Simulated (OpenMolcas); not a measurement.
# SbH2 (SMILES [SbH2]): UHF/def2-SVPD (RICD fitting, core potential, PCM cyclohexane)

Aim: the adiabatic ionisation energy of SbH2 at UHF/def2-SVPD (RICD fitting, core potential, PCM cyclohexane), from 2 runs. 

The results are computed with OpenMolcas 26.06.

2 further runs of the same task are left out: 2 set aside as unsound or not needed.

## 1. The molecule

SbH2 has 3 atoms, charge 0, and is taken as a doublet. SMILES: `[SbH2]`. All atoms were displaced at random from a relaxed shape. The run starts from this shape.

Bond lengths: Sb1–H2 1.745 Å, Sb1–H3 1.714 Å. Angles: H2–Sb1–H3 88.4°.

## 2. A geometry optimisation at UHF/def2-SVPD (RICD fitting, core potential, PCM cyclohexane)

The input, mol.inp:

```
&gateway
 baslib=$CurrDir
 coord
 3
 angstrom
 Sb       0.727716      -0.322024       0.348663
 H        0.087722       1.287216       0.135225
 H       -0.667276      -0.928258      -0.442015
 basis=def2-SVPD
 group=NoSym
 ricd
 rf-input
 PCM-Model
 Solvent=cyclohexane
 End of RF-Input
>>> EXPORT MOLCAS_MAXITER=60
>>> Do While

&seward

&scf
 uhf
 spin=2
 prorbitals=0

&slapaf
>>> EndDo
```

The basis set def2-SVPD is read from a file made from the Basis Set Exchange's data (not shown).

Launch:

```sh
$ export MOLCAS_MEM=1860
$ pymolcas mol.inp > mol.log
```

The program printed:

```text
--- Start Module: gateway ---

                                              &GATEWAY

                       available to each process: 1.9 GB of memory, 1 thread

 Basis Set     1 Label: SB.DEF2-SVPD
 Basis set is read from library:.
 basistype.tbl is not found

 Basis Set     2 Label: H.DEF2-SVPD
 Basis set is read from library:.
 basistype.tbl is not found

++    Symmetry information:
      ---------------------

                    Character Table for C1

                             E
                    a        1  x, y, xy, Rz, z, xz, Ry, yz, Rx, I
--

++    Basis set information:
      ----------------------

      Basis set label: SB.DEF2-SVPD....ECP.....

      Electronic valence basis set:
      ------------------
      Associated Effective Charge  23.000000 au
      Associated Actual Charge     51.000000 au
      Nuclear Model: Point charge

      Shell  nPrim  nBasis  Cartesian Spherical Contaminant
         s      11       5        X
         p       7       4        X
         d       7       3                 X

      Pseudo Potential specification:
      =======================================

      Number of Core Electrons:  28

      Potential  nTerms
           H       2
         s-H       4
         p-H       6
         d-H       6

      Effective Core Potential specification:
      =======================================

      Basis set label: H.DEF2-SVPD.........

      Electronic valence basis set:
      ------------------
      Associated Effective Charge   1.000000 au
      Associated Actual Charge      1.000000 au
      Nuclear Model: Point charge

      Shell  nPrim  nBasis  Cartesian Spherical Contaminant
         s       4       2        X
         p       2       2        X
--

++    Molecular structure info:
      -------------------------

                    ************************************************
                    **** Cartesian Coordinates / bohr, angstrom ****
                    ************************************************

     Center  Label                x              y              z                     x              y              z
        1      SB1              1.375184      -0.608537       0.658878              0.727716      -0.322024       0.348663
        2      H2               0.165771       2.432486       0.255538              0.087722       1.287216       0.135225
        3      H3              -1.260969      -1.754153      -0.835287             -0.667276      -0.928258      -0.442015

                    ***************************************
                    *    InterNuclear Distances / bohr    *
                    ***************************************

               1 SB1           2 H2            3 H3
    1 SB1      0.000000
    2 H2       3.297451        0.000000
    3 H3       3.239486        4.555594        0.000000

                    *******************************************
                    *    InterNuclear Distances / angstrom    *
                    *******************************************

               1 SB1           2 H2            3 H3
    1 SB1      0.000000
    2 H2       1.744936        0.000000
    3 H3       1.714262        2.410716        0.000000
--

            Nuclear Potential Energy             14.29448759 au

--- Stop Module: gateway /rc=_RC_ALL_IS_WELL_ ---

>>> EXPORT MOLCAS_MAXITER = 60

--- Start Module: seward ---

                                              &SEWARD

                       available to each process: 1.9 GB of memory, 1 thread

               SEWARD will generate:
                  Multipole Moment integrals up to order  2
                  Kinetic Energy integrals
                  Nuclear Attraction integrals (point charge)
                  One-Electron Hamiltonian integrals modified with ECP contributions
                  Velocity integrals
                  Reaction Field integrals (PCM)
                  Pseudo Potential integrals
                  Orbital angular momentum around (  1.3437  -0.5930   0.6433 )
                  Velocity quadrupole around (  1.3437  -0.5930   0.6433 )
                  RI decomposed two-electron repulsion integrals stored Cholesky style
                   - acCD auxiliary basis
                   - CD Threshold:   1.00E-04

                   Integrals are discarded if absolute value <: 1.00E-14
                   Integral cutoff threshold is set to       <: 1.00E-16

            Nuclear Potential Energy             14.29448759 au

      Basis set specifications :
      Symmetry species         a
      Basis functions           48

--- Stop Module: seward /rc=_RC_ALL_IS_WELL_ ---

--- Start Module: scf ---

                                                &SCF

                       available to each process: 1.9 GB of memory, 1 thread

++    Input section:
      --------------

      Header of the integral files:

      Cartesian coordinates in angstrom:
      -----------------------------------------------------
      No.  Label        X            Y            Z
      -----------------------------------------------------
       1   SB1        0.72771600  -0.32202400   0.34866300
       2   H2         0.08772200   1.28721600   0.13522500
       3   H3        -0.66727600  -0.92825800  -0.44201500
      -----------------------------------------------------
      Nuclear repulsion energy =   14.29448759
--

++    Orbital specifications:
      -----------------------

      Symmetry species               1
[... 46 lines left out ...]
++ Convergence information
                               UHF SCF        iterations: Energy and convergence statistics
[... 16 lines left out ...]
       Convergence after  12 Iterations
[... 3 lines left out ...]
 *                                             SCF/KS-DFT Program, Final results                                             *
 *                                                       Final Results                                                       *
[... 37 lines left out ...]
      Title: Natural orbitals
[... 44 lines left out ...]
      Dipole Moment (debye):
[... 77 lines left out ...]
 Convergence test a la Schlegel.
 Convergence criterion on gradient/para.<=: 3.0E-04
 Convergence criterion on step/parameter<=: 3.0E-04
 Convergence criterion on energy change <=: 0.0E+00
[... 17 lines left out ...]
  force constant weighted redundant internal coordinates.
[... 16 lines left out ...]
Iter      Energy       Change     Norm      Max    Element    Max     Element     Final Energy Update Update   Index
[... 4 lines left out ...]
       +  Value      Threshold Converged? +  Value      Threshold Converged? +
[... 6 lines left out ...]
 Convergence not reached yet!
[... 67 lines left out ...]
Iter      Energy       Change     Norm      Max    Element    Max     Element     Final Energy Update Update   Index
[... 5 lines left out ...]
       +  Value      Threshold Converged? +  Value      Threshold Converged? +
[... 6 lines left out ...]
 Convergence not reached yet!
[... 50 lines left out ...]
Iter      Energy       Change     Norm      Max    Element    Max     Element     Final Energy Update Update   Index
[... 6 lines left out ...]
       +  Value      Threshold Converged? +  Value      Threshold Converged? +
[... 6 lines left out ...]
 Convergence not reached yet!
[... 50 lines left out ...]
Iter      Energy       Change     Norm      Max    Element    Max     Element     Final Energy Update Update   Index
[... 7 lines left out ...]
       +  Value      Threshold Converged? +  Value      Threshold Converged? +
[... 6 lines left out ...]
 Convergence not reached yet!
[... 49 lines left out ...]
Iter      Energy       Change     Norm      Max    Element    Max     Element     Final Energy Update Update   Index
[... 8 lines left out ...]
       +  Value      Threshold Converged? +  Value      Threshold Converged? +
[... 6 lines left out ...]
 Geometry is converged in   5 iterations to a Minimum Structure
[... 7 lines left out ...]
  Geometrical information of the final structure
[... 2 lines left out ...]
  NOTE: on convergence the final predicted structure will be printed here.
[... 3 lines left out ...]
 * Nuclear coordinates of the final structure / bohr     *
[... 7 lines left out ...]
 * Nuclear coordinates of the final structure / angstrom *
[... 70 lines left out ...]
      Nuclear repulsion energy =   14.49304390
[... 26 lines left out ...]
++    Optimization specifications:
      ----------------------------

      SCF Algorithm: LK-RI/DF USCF
      LK screening threshold:                     4.50E-02
      Local-Exchange (LK) algorithm.
       - the density matrix is decomposed
      The actual AO density is used
      Number of density matrices in core                 5
      Maximum number of NDDO SCF iterations            400
      Maximum number of HF SCF iterations              400
      Threshold for SCF energy change             1.00E-09
      Threshold for density matrix                1.00E-04
      Threshold for Fock matrix                   1.50E-04
      Threshold for linear dependence             1.00E-09
      Threshold at which DIIS is turned on        1.50E-01
      Maximum depth in the DIIS procedure                5
      Maximum depth in the BFGS Hessian update          30
      Threshold at which QNR/C2DIIS is turned on  7.50E-02
      Threshold for Norm(delta) (QNR/C2DIIS)      1.00E-03
      All orbitals punched on: UHFORB
--

      Detected old SCF orbitals

++ Convergence information
                               UHF SCF        iterations: Energy and convergence statistics

Iter     Tot. SCF        One-elec.       Two-elec.     Energy      Max Dij or  Max Fij      DNorm      TNorm      AccCon     Time
         Energy          Energy          Energy        Change      Delta Norm                                                in Sec.
   1  -240.394508473  -393.810538495   166.796703114   0.00E+00    1.91E-05    3.86E-05     6.68E+00   8.23E+01   None         0.
   2  -240.394508474  -393.810543247   166.796707866  -1.27E-09*   5.83E-06    2.04E-06     6.68E+00   8.23E+01   EDIIS        0.
   3  -240.394508474  -393.810542340   166.796706958  -8.86E-11    1.14E-06    9.34E-07     6.68E+00   8.23E+01   c2DIIS       0.

       Convergence after   3 Iterations
--

 *****************************************************************************************************************************
 *                                             SCF/KS-DFT Program, Final results                                             *
 *                                                       Final Results                                                       *
 *****************************************************************************************************************************

::    Total SCF energy                               -240.3945084743
      One-electron energy                            -393.8105423405
      Two-electron energy                             166.7967069585
      Nuclear repulsion energy                        -13.3806730923
      Kinetic energy (interpolated)                    93.4234138039
      Virial theorem                                    2.5731719564
      Total spin, S(S+1)                                0.7655260390
      Total spin, S                                     0.5077331189
      Max non-diagonal density matrix element           0.0000011370
      Max non-diagonal Fock matrix element              0.0000009339

      No orbitals printed
      No orbitals printed

++    Molecular charges:
      ------------------

      Mulliken charges per centre
      ---------------------------

                            SB1                     H2                      H3
                     alpha        beta       alpha        beta       alpha        beta
      Total       12.0071     10.7983      0.4964      0.6008      0.4964      0.6008
      Total             22.8054                  1.0973                  1.0973

      Charge            0.1946                 -0.0973                 -0.0973

      Total electronic charge=   25.000000

      Total            charge=   -0.000000
--

++    Molecular orbitals:
      -------------------

      Title: Natural orbitals

      Molecular orbitals for symmetry species 1: a

          Orbital            1         2         3         4         5         6         7         8         9        10
          Energy           -6.5216   -4.5782   -4.5852   -4.5912   -1.6338   -1.6170   -1.6101   -1.6162   -1.6202   -0.5040
          Occ. No.          2.0000    2.0000    2.0000    2.0000    2.0000    2.0000    2.0000    2.0000    2.0000    1.9994

[... 47 lines of this table left out ...]
       48 H3     2pz       -0.0000   -0.0003    0.0003   -0.0000   -0.0024    0.0009    0.0015   -0.0002   -0.0002    0.0009

          Orbital           11        12        13        14        15        16        17        18        19        20
          Energy           -0.4621   -0.6035   -0.1458    0.3333    0.2487    0.3878    0.5279    0.5306    0.5567    0.5958
          Occ. No.          1.9988    1.9941    1.0000    0.0059    0.0012    0.0006    0.0000    0.0000    0.0000    0.0000

[... 47 lines of this table left out ...]
       48 H3     2pz       -0.0014    0.0016   -0.0039    0.0216    0.0032   -0.0195    0.0029    0.0064    0.1080   -0.0545

          Orbital           21        22        23        24        25        26        27        28        29        30
          Energy            0.8950    6.8156    1.2075    1.0315    2.0600    0.1612    0.5170    0.3239    0.3285    0.3337
          Occ. No.          0.0000    0.0000    0.0000    0.0000    0.0000    0.0000    0.0000    0.0000    0.0000    0.0000

[... 47 lines of this table left out ...]
       48 H3     2pz       -0.0215    0.3679   -0.2838    0.0818   -0.2894    0.0859    0.0179    0.0305    0.0486    0.2866

          Orbital           31        32        33        34        35        36        37        38        39        40
          Energy            0.4243    0.6985    1.0482    0.3826    0.7715    0.5645    0.9512    1.2088    4.0287   12.0832
          Occ. No.          0.0000    0.0000    0.0000    0.0000    0.0000    0.0000    0.0000    0.0000    0.0000    0.0000

[... 47 lines of this table left out ...]
       48 H3     2pz        0.6576   -0.7206    0.4560   -1.1159    0.6059   -1.1726    0.0738    0.4824    0.4915    0.4986

          Orbital           41        42        43        44        45        46
          Energy            2.2190    6.5617   53.5726    1.8691    1.9255    1.9202
          Occ. No.          0.0000    0.0000    0.0000    0.0000    0.0000    0.0000

[... 47 lines of this table left out ...]
       48 H3     2pz        0.4888    0.0701    0.1050   -0.1590    0.0045    0.6054
--

++    Molecular properties:
      ---------------------

      Charge (e):
                      =   -0.0000
      Dipole Moment (debye):
      Origin of the operator (angstrom)=    0.6842   -0.2894    0.3281
                   X=  1.1233E-01               Y= -5.3164E-02               Z=  5.5617E-02           Total=  1.3616E-01
      Quadrupole Moment (debye*angstrom):
      Origin of the operator (angstrom)=    0.6842   -0.2894    0.3281
                  XX= -2.8838E+01              XY=  6.0063E-01              XZ= -4.3241E-01              YY= -2.7723E+01
                  YZ=  3.3669E-01              ZZ= -2.8140E+01
      In traceless form (debye*angstrom)
                  XX= -9.0632E-01              XY=  9.0094E-01              XZ= -6.4861E-01              YY=  7.6596E-01
                  YZ=  5.0503E-01              ZZ=  1.4036E-01
--

--- Stop Module: last_energy /rc=_RC_ALL_IS_WELL_ ---
--- Module last_energy spent 1 second ---

>>> END DO

.##################.
.# Happy landing! #.
.##################.

    Timing: Wall=12.60 User=10.37 System=1.49
```

Run time: 13 s. Hardware: 1 thread of Intel Xeon 6975P-C (Granite Rapids), shared host.

Steps, from the record of the run:

```tsv
step	energy from the first frame kept (eV)	largest force (eV/Å)
0	0.0000	0.7639
1	-0.0162	0.3549
2	-0.0199	0.1470
3	-0.0208	0.0076
4	-0.0209	0.0018
```

After the run. Bond lengths: Sb1–H2 1.705 Å, Sb1–H3 1.705 Å. Angles: H2–Sb1–H3 92.0°.

(Part 1 of 2 ends here.)
